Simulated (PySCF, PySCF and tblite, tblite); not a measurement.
# C₃H₇B: a scan of ring puckering

Aim: follow energy and NMR parameters of C₃H₇B (`B1CCC1`) along ring puckering.

Programs: PySCF 2.14.0 with density-fitted response routines of our own, and tblite 0.8.0. All values are computed, except where a source is named. Atoms count from 0 throughout.

## 1. The starting structure

11 atoms, charge 0, multiplicity 1; geometry from: force field or distance geometry start.

Bonds of the start (Å): B0–C1 1.62, B0–C3 1.62, B0–H4 1.17, C1–C2 1.49, C1–H5 1.12, C1–H6 1.11, C2–C3 1.50, C2–H7 1.11, C2–H8 1.11, C3–H10 1.11, C3–H9 1.10.

## 2. GFN2-xTB relaxation, start minimum

Job settings and geometry (Å):

```
{"job": {"xc": "GFN2-xTB", "basis": "xTB", "kind": "relax"}, "charge": 0, "multiplicity": 1}
B      1.278600     0.001400     0.120700
C      0.098300    -1.035500    -0.256800
C     -0.966000    -0.007300    -0.093100
C      0.046000     1.047700     0.249700
H      2.444100     0.006800     0.243200
H      0.019500    -1.855100     0.502300
H      0.197900    -1.410800    -1.293100
H     -1.487700     0.220000    -1.051600
H     -1.662300    -0.230100     0.746600
H      0.104300     1.853300    -0.491100
H     -0.067200     1.412200     1.297100
```

Run with:

```sh
$ OMP_NUM_THREADS=1 python ens_run.py task.json out
```

The driver reads the study from task.json and runs its stages one after another.

What it wrote:

```text
step      E/eV     max force
  0    -303.85162    2.690
  1    -304.02921    0.768
  2    -304.08684    0.705
  3    -304.15543    0.538
  4    -304.17723    0.378
  5    -304.19162    0.328
  6    -304.19973    0.216
  7    -304.20376    0.141
  8    -304.20495    0.074
  9    -304.20529    0.051
 10    -304.20539    0.029
 11    -304.20544    0.019
 12    -304.20546    0.013
 13    -304.20547    0.009
 14    -304.20548    0.006
 15    -304.20548    0.004
 16    -304.20548    0.004
 17    -304.20548    0.002
```

The energy fell by 0.354 eV, and the atoms moved 0.07 Å (root mean square).

## 3. Relaxed scan, ring puckering

Job settings and geometry (Å):

```
{"job": {"xc": "GFN2-xTB", "basis": "xTB", "coordinate": [["t", [0, 1, 2, 3], 1]], "kind": "drive"}, "charge": 0, "multiplicity": 1}
B      1.225851     0.004108     0.117585
C      0.146036    -1.082541    -0.256941
C     -0.946527    -0.002904    -0.094398
C      0.087337     1.084279     0.272855
H      2.386603     0.006689     0.235430
H      0.031833    -1.925721     0.424574
H      0.194446    -1.507176    -1.259826
H     -1.499227     0.205888    -1.009195
H     -1.661015    -0.216397     0.699216
H      0.100965     1.925548    -0.420338
H     -0.060877     1.510899     1.265076
```

What it wrote:

```text
point  coordinate     E/eV
  0      7.900     -304.20423
  1     15.700     -304.19358
  2     23.300     -304.16447
  3     31.000     -304.11817
  4     37.900     -304.04173
```

The highest point is number 4, 3.7 kcal/mol above the first.

## 4. Relaxed scan, ring puckering

job is that of step 3.

What it wrote:

```text
point  coordinate     E/eV
  0      0.000     -304.20543
  1     -7.900     -304.20428
  2    -15.600     -304.19360
  3    -23.300     -304.16445
  4    -31.000     -304.11821
  5    -37.900     -304.04184
```

The highest point is number 5, 3.8 kcal/mol above the first.

## 5. Shieldings, coordinate held at -37.9: PBE0/pcSseg-2

Job settings and geometry (Å):

```
{"job": {"kind": "nmr", "xc": "PBE0", "basis": "pcSseg-2", "every": 1, "pop": false}, "charge": 0, "multiplicity": 1}
B      1.137971     0.061032    -0.138359
C      0.168232    -1.148245     0.006864
C     -0.753255     0.061223    -0.326990
C      0.097082     1.025603     0.539354
H      1.934835     0.287122    -0.957782
H     -0.086351    -1.520572     0.992601
H      0.175286    -1.978341    -0.697320
H     -0.753550     0.319950    -1.384598
H     -1.785488    -0.055018     0.001523
H      0.054884     2.084632     0.295137
H     -0.158609     0.888113     1.583090
```

What it wrote:

```text
coarse grid: 8688 points
cycle   1  E = -143.1552318753  dE =  4.265e-01  |g| = 3.959e-01  |ddm| = 2.068e+00
cycle   2  E = -143.1370118707  dE =  1.822e-02  |g| = 4.843e-01  |ddm| = 6.915e-01
cycle   3  E = -143.1979922226  dE = -6.098e-02  |g| = 3.073e-02  |ddm| = 3.629e-01
cycle   4  E = -143.1981548118  dE = -1.626e-04  |g| = 1.505e-02  |ddm| = 3.132e-02
cycle   5  E = -143.1982069192  dE = -5.211e-05  |g| = 5.103e-03  |ddm| = 1.322e-02
cycle   6  E = -143.1982131535  dE = -6.234e-06  |g| = 4.742e-04  |ddm| = 3.298e-03
final grid: 82440 points
cycle   7  E = -143.2007313150  dE = -9.886e-05  |g| = 7.850e-03  |ddm| = 4.907e-02
cycle   8  E = -143.2007222248  dE =  9.090e-06  |g| = 9.972e-03  |ddm| = 1.218e-02
cycle   9  E = -143.2007472461  dE = -2.502e-05  |g| = 3.691e-04  |ddm| = 6.646e-03
cycle  10  E = -143.2007472667  dE = -2.057e-08  |g| = 2.476e-04  |ddm| = 5.784e-04
cycle  11  E = -143.2007472823  dE = -1.565e-08  |g| = 4.818e-05  |ddm| = 2.037e-04
cycle  12  E = -143.2007472829  dE = -5.225e-10  |g| = 9.251e-06  |ddm| = 3.388e-05
converged SCF energy = -143.2007472829

GIAO shielding tensors (ppm)
atom      isotropic    diamagn.    paramagn.     s11        s22        s33       span
  0 B       47.548     195.376    -147.829      3.641      8.073    130.929    127.288
  1 C      150.323     248.754     -98.431    101.285    164.405    185.278     83.993
  2 C      193.254     247.449     -54.195    160.612    203.541    215.608     54.995
  3 C      150.950     248.746     -97.796    103.328    164.200    185.320     81.992
  4 H       25.585      30.518      -4.933     24.234     25.347     27.175      2.941
  5 H       29.871      31.539      -1.669     25.185     28.321     36.106     10.921
  6 H       30.058      30.116      -0.058     25.657     26.943     37.574     11.917
  7 H       31.594      31.411       0.184     26.586     27.429     40.768     14.182
  8 H       29.000      29.848      -0.848     25.192     25.962     35.845     10.653
  9 H       30.115      30.176      -0.061     25.721     27.001     37.623     11.902
 10 H       29.947      31.579      -1.631     25.260     28.378     36.204     10.944
```

It took 21 s on 1 thread of Intel Xeon Platinum 8488C, shared host; peak memory 0.79 GiB.

This run: HOMO -8.02 eV, LUMO -0.56 eV; dipole 0.87 D.

## 6. Shieldings, coordinate held at -7.9: PBE0/pcSseg-2

Job settings and geometry (Å):

```
{"job": {"kind": "nmr", "xc": "PBE0", "basis": "pcSseg-2", "every": 1, "pop": false}, "charge": 0, "multiplicity": 1}
B      1.232414     0.022585     0.050610
C      0.147617    -1.090472    -0.215168
C     -0.932766     0.011416    -0.147809
C      0.087235     1.072627     0.320878
H      2.395413     0.073773    -0.024792
H      0.026140    -1.828930     0.577190
H      0.181251    -1.649160    -1.150656
H     -1.354417     0.241129    -1.124603
H     -1.751081    -0.182990     0.544753
H      0.078074     2.003535    -0.246389
H     -0.061458     1.348664     1.364945
```

What it wrote:

```text
coarse grid: 8688 points
cycle   1  E = -143.1488639193  dE =  3.455e-01  |g| = 4.206e-01  |ddm| = 2.088e+00
cycle   2  E = -143.1264844690  dE =  2.238e-02  |g| = 5.169e-01  |ddm| = 7.945e-01
cycle   3  E = -143.1962937352  dE = -6.981e-02  |g| = 3.034e-02  |ddm| = 4.341e-01
cycle   4  E = -143.1964709332  dE = -1.772e-04  |g| = 1.066e-02  |ddm| = 2.311e-02
cycle   5  E = -143.1964914147  dE = -2.048e-05  |g| = 4.836e-03  |ddm| = 9.154e-03
cycle   6  E = -143.1964969729  dE = -5.558e-06  |g| = 2.377e-04  |ddm| = 3.102e-03
final grid: 82440 points
cycle   7  E = -143.2001564751  dE = -7.992e-05  |g| = 7.405e-03  |ddm| = 3.996e-02
cycle   8  E = -143.2001486991  dE =  7.776e-06  |g| = 9.295e-03  |ddm| = 1.256e-02
cycle   9  E = -143.2001706964  dE = -2.200e-05  |g| = 3.053e-04  |ddm| = 6.933e-03
cycle  10  E = -143.2001707132  dE = -1.686e-08  |g| = 1.057e-04  |ddm| = 2.754e-04
cycle  11  E = -143.2001707152  dE = -1.974e-09  |g| = 5.323e-05  |ddm| = 1.026e-04
cycle  12  E = -143.2001707159  dE = -6.716e-10  |g| = 2.020e-06  |ddm| = 3.338e-05
converged SCF energy = -143.2001707159

GIAO shielding tensors (ppm)
atom      isotropic    diamagn.    paramagn.     s11        s22        s33       span
  0 B      -10.177     193.458    -203.634    -88.151    -58.887    116.508    204.659
  1 C      156.653     249.078     -92.425    144.310    148.774    176.876     32.566
  2 C      164.114     245.737     -81.623    153.584    158.818    179.940     26.356
  3 C      156.643     249.080     -92.436    144.397    148.815    176.717     32.320
  4 H       22.540      29.832      -7.292     15.899     24.602     27.119     11.220
  5 H       29.746      30.375      -0.629     25.089     29.278     34.870      9.781
  6 H       29.795      29.917      -0.123     25.232     29.056     35.096      9.864
  7 H       29.305      31.090      -1.785     26.118     28.528     33.269      7.151
  8 H       29.134      30.704      -1.570     25.541     28.165     33.696      8.155
  9 H       29.792      29.913      -0.121     25.221     29.060     35.094      9.872
 10 H       29.746      30.365      -0.619     25.095     29.276     34.868      9.773
```

It took 22 s on 1 thread of Intel Xeon Platinum 8488C, shared host; peak memory 0.82 GiB.

This run: HOMO -8.02 eV, LUMO -1.07 eV; dipole 0.39 D.

## 7. Shieldings, coordinate held at 23.3: PBE0/pcSseg-2

Job settings and geometry (Å):

```
{"job": {"kind": "nmr", "xc": "PBE0", "basis": "pcSseg-2", "every": 1, "pop": false}, "charge": 0, "multiplicity": 1}
B      1.176816    -0.035145     0.269804
C      0.180937    -1.040175    -0.414686
C     -0.903656    -0.039658     0.053668
C      0.117874     1.121237     0.119797
H      2.110910    -0.177967     0.953616
H      0.090780    -2.065573    -0.057211
H      0.198476    -1.074312    -1.501404
H     -1.746329     0.104393    -0.622751
H     -1.284633    -0.295003     1.040294
H      0.120351     1.658225    -0.825992
H     -0.022851     1.854792     0.913333
```

What it wrote:

```text
coarse grid: 8688 points
cycle   1  E = -143.1514434711  dE =  3.633e-01  |g| = 4.104e-01  |ddm| = 2.070e+00
cycle   2  E = -143.1302548374  dE =  2.119e-02  |g| = 5.054e-01  |ddm| = 7.310e-01
cycle   3  E = -143.1967391644  dE = -6.648e-02  |g| = 3.174e-02  |ddm| = 3.927e-01
cycle   4  E = -143.1969231236  dE = -1.840e-04  |g| = 1.337e-02  |ddm| = 2.652e-02
cycle   5  E = -143.1969595337  dE = -3.641e-05  |g| = 5.244e-03  |ddm| = 1.118e-02
cycle   6  E = -143.1969660690  dE = -6.535e-06  |g| = 2.368e-04  |ddm| = 3.248e-03
final grid: 82440 points
cycle   7  E = -143.2007269193  dE = -8.145e-05  |g| = 7.748e-03  |ddm| = 3.598e-02
cycle   8  E = -143.2007179442  dE =  8.975e-06  |g| = 9.844e-03  |ddm| = 1.250e-02
cycle   9  E = -143.2007424962  dE = -2.455e-05  |g| = 3.371e-04  |ddm| = 6.819e-03
cycle  10  E = -143.2007425158  dE = -1.962e-08  |g| = 1.668e-04  |ddm| = 3.687e-04
cycle  11  E = -143.2007425221  dE = -6.324e-09  |g| = 5.541e-05  |ddm| = 1.492e-04
cycle  12  E = -143.2007425228  dE = -7.201e-10  |g| = 5.006e-06  |ddm| = 3.408e-05
converged SCF energy = -143.2007425228

GIAO shielding tensors (ppm)
atom      isotropic    diamagn.    paramagn.     s11        s22        s33       span
  0 B        6.097     193.890    -187.793    -55.463    -46.592    120.345    175.808
  1 C      154.736     248.537     -93.801    117.306    155.431    191.471     74.165
  2 C      175.162     245.674     -70.512    157.670    175.561    192.256     34.586
  3 C      154.657     248.542     -93.885    117.352    155.340    191.279     73.927
  4 H       23.392      30.091      -6.699     18.354     24.858     26.964      8.610
  5 H       29.927      29.911       0.016     25.646     28.220     35.915     10.269
  6 H       29.603      30.855      -1.252     25.033     28.754     35.021      9.987
  7 H       29.173      30.245      -1.072     25.347     27.156     35.017      9.671
  8 H       30.265      31.377      -1.112     26.747     27.903     36.144      9.396
  9 H       29.609      30.862      -1.253     25.049     28.757     35.022      9.974
 10 H       29.926      29.915       0.010     25.650     28.225     35.902     10.253
```

It took 21 s on 1 thread of Intel Xeon Platinum 8488C, shared host; peak memory 0.98 GiB.

Key values: HOMO -8.01 eV, LUMO -1.03 eV; dipole 0.52 D.

## 8. Shieldings, coordinate held at -23.3: PBE0/pcSseg-2

Job settings and geometry (Å):

```
{"job": {"kind": "nmr", "xc": "PBE0", "basis": "pcSseg-2", "every": 1, "pop": false}, "charge": 0, "multiplicity": 1}
B      1.208827     0.044327    -0.049711
C      0.150918    -1.117379    -0.106981
C     -0.874002     0.034472    -0.244296
C      0.088521     1.044218     0.425389
H      2.257992     0.197087    -0.535895
H     -0.030027    -1.652928     0.822254
H      0.170509    -1.853136    -0.910686
H     -1.056685     0.286528    -1.286667
H     -1.831313    -0.117816     0.254321
H      0.061318     2.068761     0.055495
H     -0.106667     1.077727     1.494401
```

What it wrote:

```text
coarse grid: 8688 points
cycle   1  E = -143.1517621165  dE =  3.644e-01  |g| = 4.104e-01  |ddm| = 2.070e+00
cycle   2  E = -143.1305476250  dE =  2.121e-02  |g| = 5.055e-01  |ddm| = 7.316e-01
cycle   3  E = -143.1970473982  dE = -6.650e-02  |g| = 3.169e-02  |ddm| = 3.932e-01
cycle   4  E = -143.1972305897  dE = -1.832e-04  |g| = 1.337e-02  |ddm| = 2.653e-02
cycle   5  E = -143.1972670156  dE = -3.643e-05  |g| = 5.239e-03  |ddm| = 1.120e-02
cycle   6  E = -143.1972735394  dE = -6.524e-06  |g| = 2.378e-04  |ddm| = 3.255e-03
final grid: 82440 points
cycle   7  E = -143.2007000875  dE = -8.095e-05  |g| = 7.619e-03  |ddm| = 3.755e-02
cycle   8  E = -143.2006913598  dE =  8.728e-06  |g| = 9.693e-03  |ddm| = 1.230e-02
cycle   9  E = -143.2007151578  dE = -2.380e-05  |g| = 3.139e-04  |ddm| = 6.738e-03
cycle  10  E = -143.2007151741  dE = -1.633e-08  |g| = 1.716e-04  |ddm| = 3.768e-04
cycle  11  E = -143.2007151810  dE = -6.909e-09  |g| = 5.028e-05  |ddm| = 1.475e-04
cycle  12  E = -143.2007151816  dE = -5.893e-10  |g| = 4.996e-06  |ddm| = 3.224e-05
converged SCF energy = -143.2007151816

GIAO shielding tensors (ppm)
atom      isotropic    diamagn.    paramagn.     s11        s22        s33       span
  0 B        6.088     193.882    -187.794    -55.381    -46.656    120.301    175.683
  1 C      154.765     248.544     -93.779    117.398    155.557    191.341     73.943
  2 C      175.153     245.661     -70.508    157.657    175.592    192.210     34.553
  3 C      154.719     248.556     -93.837    117.480    155.326    191.351     73.872
  4 H       23.392      30.081      -6.689     18.356     24.857     26.963      8.607
  5 H       29.596      30.872      -1.276     25.028     28.749     35.010      9.981
  6 H       29.923      29.892       0.030     25.628     28.225     35.915     10.287
  7 H       30.269      31.362      -1.094     26.751     27.911     36.144      9.394
  8 H       29.177      30.259      -1.083     25.354     27.159     35.018      9.664
  9 H       29.934      29.918       0.015     25.656     28.234     35.911     10.255
 10 H       29.618      30.897      -1.279     25.054     28.770     35.032      9.977
```

Wall time 24 s (1 thread of Intel Xeon Platinum 8488C, shared host); peak memory 0.82 GiB.

This run: HOMO -8.01 eV, LUMO -1.03 eV; dipole 0.52 D.

## 9. Shieldings, coordinate held at 7.9: PBE0/pcSseg-2

Job settings and geometry (Å):

```
{"job": {"kind": "nmr", "xc": "PBE0", "basis": "pcSseg-2", "every": 1, "pop": false}, "charge": 0, "multiplicity": 1}
B      1.219458    -0.009356     0.180439
C      0.156189    -1.068211    -0.304326
C     -0.942804    -0.014102    -0.045238
C      0.095795     1.096210     0.228266
H      2.344995    -0.052335     0.484266
H      0.044355    -1.998397     0.253338
H      0.215160    -1.346395    -1.356736
H     -1.612267     0.171602    -0.884519
H     -1.543833    -0.246263     0.832138
H      0.124737     1.835868    -0.571840
H     -0.057701     1.651421     1.153942
```

What it wrote:

```text
coarse grid: 8688 points
cycle   1  E = -143.1491157820  dE =  3.456e-01  |g| = 4.205e-01  |ddm| = 2.088e+00
cycle   2  E = -143.1267286608  dE =  2.239e-02  |g| = 5.168e-01  |ddm| = 7.962e-01
cycle   3  E = -143.1965103716  dE = -6.978e-02  |g| = 3.031e-02  |ddm| = 4.352e-01
cycle   4  E = -143.1966871569  dE = -1.768e-04  |g| = 1.067e-02  |ddm| = 2.311e-02
cycle   5  E = -143.1967077146  dE = -2.056e-05  |g| = 4.839e-03  |ddm| = 9.167e-03
cycle   6  E = -143.1967132783  dE = -5.564e-06  |g| = 2.359e-04  |ddm| = 3.108e-03
final grid: 82440 points
cycle   7  E = -143.2001571898  dE = -7.875e-05  |g| = 7.373e-03  |ddm| = 3.787e-02
cycle   8  E = -143.2001493998  dE =  7.790e-06  |g| = 9.275e-03  |ddm| = 1.262e-02
cycle   9  E = -143.2001712990  dE = -2.190e-05  |g| = 2.881e-04  |ddm| = 6.925e-03
cycle  10  E = -143.2001713138  dE = -1.488e-08  |g| = 1.091e-04  |ddm| = 2.782e-04
cycle  11  E = -143.2001713161  dE = -2.243e-09  |g| = 5.101e-05  |ddm| = 1.047e-04
cycle  12  E = -143.2001713167  dE = -6.112e-10  |g| = 2.408e-06  |ddm| = 3.192e-05
converged SCF energy = -143.2001713167

GIAO shielding tensors (ppm)
atom      isotropic    diamagn.    paramagn.     s11        s22        s33       span
  0 B      -10.207     193.464    -203.672    -88.170    -58.953    116.501    204.672
  1 C      156.587     249.080     -92.494    144.144    148.725    176.891     32.746
  2 C      164.107     245.759     -81.652    153.646    158.762    179.914     26.268
  3 C      156.646     249.085     -92.439    144.332    148.781    176.825     32.493
  4 H       22.539      29.835      -7.296     15.899     24.600     27.118     11.220
  5 H       29.789      29.923      -0.135     25.224     29.058     35.085      9.861
  6 H       29.744      30.355      -0.611     25.091     29.274     34.867      9.776
  7 H       29.130      30.693      -1.564     25.533     28.169     33.687      8.153
  8 H       29.305      31.106      -1.801     26.115     28.528     33.272      7.157
  9 H       29.739      30.344      -0.605     25.095     29.262     34.860      9.764
 10 H       29.794      29.934      -0.140     25.216     29.072     35.094      9.878
```

It took 23 s on 1 thread of Intel Xeon Platinum 8488C, shared host; peak memory 0.97 GiB.

This run: HOMO -8.02 eV, LUMO -1.07 eV; dipole 0.39 D.

## 10. Shieldings, coordinate held at 37.9: PBE0/pcSseg-2

Job settings and geometry (Å):

```
{"job": {"kind": "nmr", "xc": "PBE0", "basis": "pcSseg-2", "every": 1, "pop": false}, "charge": 0, "multiplicity": 1}
B      1.094457    -0.056369     0.334873
C      0.220051    -1.014748    -0.526344
C     -0.799989    -0.060420     0.159822
C      0.148053     1.156998     0.008448
H      1.723154    -0.271241     1.292704
H      0.139220    -2.076158    -0.300168
H      0.163706    -0.875657    -1.599836
H     -1.751698     0.035101    -0.362165
H     -0.999075    -0.323833     1.197362
H      0.089879     1.531297    -1.006763
H      0.015482     1.982103     0.704658
```

What it wrote:

```text
coarse grid: 8688 points
cycle   1  E = -143.1552987875  dE =  4.261e-01  |g| = 3.960e-01  |ddm| = 2.067e+00
cycle   2  E = -143.1369533480  dE =  1.835e-02  |g| = 4.848e-01  |ddm| = 6.933e-01
cycle   3  E = -143.1980606275  dE = -6.111e-02  |g| = 3.071e-02  |ddm| = 3.639e-01
cycle   4  E = -143.1982229925  dE = -1.624e-04  |g| = 1.504e-02  |ddm| = 3.135e-02
cycle   5  E = -143.1982749486  dE = -5.196e-05  |g| = 5.105e-03  |ddm| = 1.324e-02
cycle   6  E = -143.1982811888  dE = -6.240e-06  |g| = 4.714e-04  |ddm| = 3.300e-03
final grid: 82440 points
cycle   7  E = -143.2006650395  dE = -9.539e-05  |g| = 7.831e-03  |ddm| = 4.769e-02
cycle   8  E = -143.2006554989  dE =  9.541e-06  |g| = 1.005e-02  |ddm| = 1.208e-02
cycle   9  E = -143.2006808967  dE = -2.540e-05  |g| = 3.492e-04  |ddm| = 6.602e-03
cycle  10  E = -143.2006809146  dE = -1.785e-08  |g| = 2.392e-04  |ddm| = 5.106e-04
cycle  11  E = -143.2006809291  dE = -1.456e-08  |g| = 4.493e-05  |ddm| = 2.031e-04
cycle  12  E = -143.2006809296  dE = -4.685e-10  |g| = 8.467e-06  |ddm| = 3.281e-05
converged SCF energy = -143.2006809296

GIAO shielding tensors (ppm)
atom      isotropic    diamagn.    paramagn.     s11        s22        s33       span
  0 B       47.199     195.377    -148.178      3.288      7.425    130.884    127.597
  1 C      150.403     248.724     -98.321    101.384    164.462    185.365     83.981
  2 C      193.179     247.451     -54.272    160.596    203.396    215.543     54.947
  3 C      150.875     248.728     -97.852    103.212    164.152    185.262     82.050
  4 H       25.557      30.515      -4.958     24.168     25.335     27.169      3.001
  5 H       30.068      30.133      -0.065     25.668     26.949     37.586     11.918
  6 H       29.870      31.511      -1.641     25.184     28.331     36.096     10.912
  7 H       29.001      29.835      -0.834     25.201     25.962     35.840     10.639
  8 H       31.594      31.458       0.136     26.590     27.445     40.747     14.157
  9 H       29.936      31.544      -1.608     25.252     28.378     36.178     10.926
 10 H       30.111      30.183      -0.072     25.719     27.000     37.615     11.896
```

It took 23 s on 1 thread of Intel Xeon Platinum 8488C, shared host; peak memory 0.82 GiB.

In short: HOMO -8.02 eV, LUMO -0.57 eV; dipole 0.86 D.

[end of part 1 of 4]
